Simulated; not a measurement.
# NBrO (nitrosyl bromide): CCSDT/STO-3G

Aim: the energy change on altering one bond length of NBrO (nitrosyl bromide) at CCSDT/STO-3G, from 2 runs. 

The results are computed with an electronic-structure code.

51 further runs of the same task are left out: 13 that didn't finish, 38 set aside as unsound or not needed.

### Step 1. Starting point

NBrO has 3 atoms, charge 0, and is taken as a singlet. SMILES: `O=NBr`. The coordinates come from a GFN2-xTB relaxation.

Bond lengths: O1–N2 1.157 Å, N2–Br3 1.983 Å. Angles: O1–N2–Br3 116.9°.

### Step 2. The energy at CCSDT/STO-3G

Input file molecule.yaml:

```yaml
crystal:
  periodic: [false, false, false]
  atoms:
    - symbol: O
      position_ang: [0.940720, -0.638530, 0.448830]
    - symbol: "N"
      position_ang: [-0.074760, -0.582070, -0.103500]
    - symbol: Br
      position_ang: [-0.865960, 1.220600, -0.345330]
basis:
  gaussian:
    orbitals: STO-3G
correlation:
  method: ccsdt
  frozen_orbitals: {Br: 9, "N": 1, O: 1}
accuracy: high
scf:
  omitted_lower_state_checks: [cluster_reference, increment]
```

The run is started by

```
$ dft run molecule.yaml --threads 1 --pin off --max-ram 2610MiB --events-out events.jsonl --progress --plain --runs-dir runs
```

Output, shortened:

```text
Warning: RAYON_NUM_THREADS=1 ignored (pool sized by the plan → 1); use --threads N
Functional definition: HF
  name "HF"
[...]
396 factors; integrals over basis functions are off by at most 2.2e-8 eV
[...]
mean field -72713.14188819 eV, -2672.1586776531 hartree, gradient 1.0e-8 eV, S^2 0.000000; 0 other end points of the search recorded, 0 dependent functions left out; unrestricted orbitals would lower it
11 core orbitals not correlated: weight in the atoms' cores, before any rotation towards them, 1.000 or more for the frozen orbitals, at most 0.000 for the correlated occupied ones
reference -72713.14188819 eV, -2672.1586776531 hartree; 14, 14 occupied and 3, 3 virtual orbitals, 396 factors
second order -3.91759449 eV of doubles, -0.00000000 eV of singles
cycle   1  -4.07062669 eV  change   -1.5e-1 eV  update   1.1e-1
[...]
cycle  31  -4.63941026 eV  change  -1.3e-10 eV  update  4.1e-10
Total energy: -72717.78129844 eV, -2672.3291728353 hartree
Checks for a lower state left out: cluster_reference, increment
```

Wall time 0.97 s (1 thread of Arm Neoverse V1, shared host).

### Step 3. The distorted shape, same level

Input file in.yaml:

```yaml
crystal:
  periodic: [false, false, false]
  atoms:
    - {symbol: O, position_ang: [1.138512, -1.089179, 0.509285]}
    - {symbol: "N", position_ang: [0.123032, -1.032719, -0.043045]}
    - {symbol: Br, position_ang: [-0.865960, 1.220600, -0.345330]}
basis:
  gaussian:
    orbitals: STO-3G
accuracy: high
correlation:
  method: ccsdt
  frozen_orbitals: {Br: 9, "N": 1, O: 1}
scf:
  omitted_lower_state_checks: [cluster_reference, increment]
```

The run is started by

```
$ dft run in.yaml --threads 1 --pin off --max-ram 2610MiB --events-out events.jsonl --progress --plain --runs-dir runs
```

Output:

```text
Warning: RAYON_NUM_THREADS=1 ignored (pool sized by the plan → 1); use --threads N
[... 13 lines left out ...]
11 core orbitals not correlated: weight in the atoms' cores, before any rotation towards them, 1.000 or more for the frozen orbitals, at most 0.000 for the correlated occupied ones
[... 41 lines left out ...]
WARN: these amplitudes may be one of several solutions (largest doubles amplitude 0.42, level shift 3.20 eV)
Total energy: -72717.56237522 eV, -2672.3211275554 hartree
Checks for a lower state left out: cluster_reference, increment
```

It took 1.2 s on 1 thread of Arm Neoverse V1, shared host.

### Step 4. Summary of results

At CCSDT/STO-3G, 11 core orbitals frozen:

```
                                                          quantity           value
                                         first shape: total energy  -2672.32917 Eh
         first shape: correlation energy (11 core orbitals frozen)      -170.5 mEh
                                        first shape: T1 diagnostic           0.018
                                     distorted shape: total energy  -2672.32113 Eh
     distorted shape: correlation energy (11 core orbitals frozen)      -217.8 mEh
                                    distorted shape: T1 diagnostic           0.018
energy change with the N2–Br3 bond stretched from 1.983 to 2.479 Å        0.219 eV
```

What this shows: With the N2–Br3 bond stretched from 1.983 to 2.479 Å the energy rises by 0.22 eV (21.1 kJ/mol). The first shape isn't relaxed at this level, so the change isn't measured from a minimum. The minimal basis adds a large error of its own. The restricted solution (first shape) is unstable to spin breaking: an unrestricted one lies lower. The restricted solution (distorted shape) is unstable to spin breaking: an unrestricted one lies lower.
